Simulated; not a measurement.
# Bi2SO2: the cost of one run

Computed with an electronic-structure code (DFT PBE, scalar-relativistic, plane waves, PAW, unless a step's input says otherwise).

1 further run of the same task is left out (set aside as unsound or not needed).

### Step 1. The system as given

Symmetry: Pnnm, No. 58, orthorhombic system. Conventional cell: a = 3.982 Å, b = 12.082 Å, c = 3.886 Å, α = 90.00°, β = 90.00°, γ = 90.00°. Around Bi (site symmetry m) lie 4 O at 2.23 to 2.47 Å and 2 S at 3.00 Å. S (site symmetry 2/m) has 4 Bi at 3.00 Å as nearest neighbours. O (site symmetry m) has 4 Bi at 2.23 to 2.47 Å as nearest neighbours.

As a file:

```cif
data_structure
_symmetry_space_group_name_H-M 'P 1'
_symmetry_Int_Tables_number 1
_cell_length_a 3.9818
_cell_length_b 12.0820
_cell_length_c 3.8860
_cell_angle_alpha 90.000
_cell_angle_beta 90.000
_cell_angle_gamma 90.000
_cell_volume 186.95
loop_
_atom_site_label
_atom_site_type_symbol
_atom_site_fract_x
_atom_site_fract_y
_atom_site_fract_z
_atom_site_occupancy
Bi1 Bi 0.36897 0.85552 0.50000 1
Bi2 Bi 0.63103 0.14448 0.50000 1
Bi3 Bi 0.86897 0.64448 0.00000 1
Bi4 Bi 0.13103 0.35552 0.00000 1
S1 S 0.00000 0.00000 0.00000 1
S2 S 0.50000 0.50000 0.50000 1
O1 O 0.40466 0.74772 0.00000 1
O2 O 0.59534 0.25228 0.00000 1
O3 O 0.90466 0.75228 0.50000 1
O4 O 0.09534 0.24772 0.50000 1
```

It goes back to an entry of the Materials Project, which need not be the stable form.

It is the result of an earlier relaxation at this level (volume 18.69 Å³/atom; gap on the mesh: 0.89 eV).

### Step 2. Level of theory: r2SCAN

Contents of input.yaml:

```yaml
crystal:
  lattice:
    - [3.9818063029, 0.0, 0.0]
    - [0.0, 12.0820042002, 0.0]
    - [0.0, 0.0, 3.885978527]
  atoms:
    - { symbol: Bi, position: [0.3689741797, 0.8555187144, 0.5] }
    - { symbol: Bi, position: [0.6310258203, 0.1444812856, 0.5] }
    - { symbol: Bi, position: [0.8689741797, 0.6444812856, 0.0] }
    - { symbol: Bi, position: [0.1310258203, 0.3555187144, 0.0] }
    - { symbol: S, position: [0.0, 0.0, 0.0] }
    - { symbol: S, position: [0.5, 0.5, 0.5] }
    - { symbol: O, position: [0.4046552951, 0.747721928, 0.0] }
    - { symbol: O, position: [0.5953447049, 0.252278072, 0.0] }
    - { symbol: O, position: [0.9046552951, 0.752278072, 0.5] }
    - { symbol: O, position: [0.0953447049, 0.247721928, 0.5] }
basis:
  ecutwfc: 500
kpoints:
  mp_grid: { grid: [8, 4, 8] }
  band_path:
    path:
      - [[0.0, 0.0, 0.0], [0.5, 0.0, 0.0], [0.5, 0.5, 0.0], [0.0, 0.5, 0.0], [0.0, 0.0, 0.0], [0.0, 0.0, 0.5], [0.5, 0.0, 0.5], [0.5, 0.5, 0.5], [0.0, 0.5, 0.5], [0.0, 0.0, 0.5]]
      - [[0.5, 0.0, 0.0], [0.5, 0.0, 0.5]]
      - [[0.0, 0.5, 0.0], [0.0, 0.5, 0.5]]
      - [[0.5, 0.5, 0.0], [0.5, 0.5, 0.5]]
    npoints: 14
hamiltonian:
  xc: r2scan
scf:
  occupations: { method: gaussian, width: 0.02 }
  n_extra_bands: 25
output:
  forces: true
  stress: true
  eigenvalues: true
  populations: true
  dos: { projected: true, de: 0.02, nscf_kmesh: { grid: [12, 6, 12] } }
  bader: true
  write_density: true
  write_potential: true
  elf: true
  volumetric_format: npy
```

The run is started by

```bash
$ dft run input.yaml --threads 2 --pin off --max-ram 5120MiB --backend cpu --events-out ev --progress --plain --runs-dir out
```

Q: Estimate wall time and peak memory on 2 threads of Arm Neoverse V2, shared host.

About 4.4 min, with a peak of 2.2 GiB.
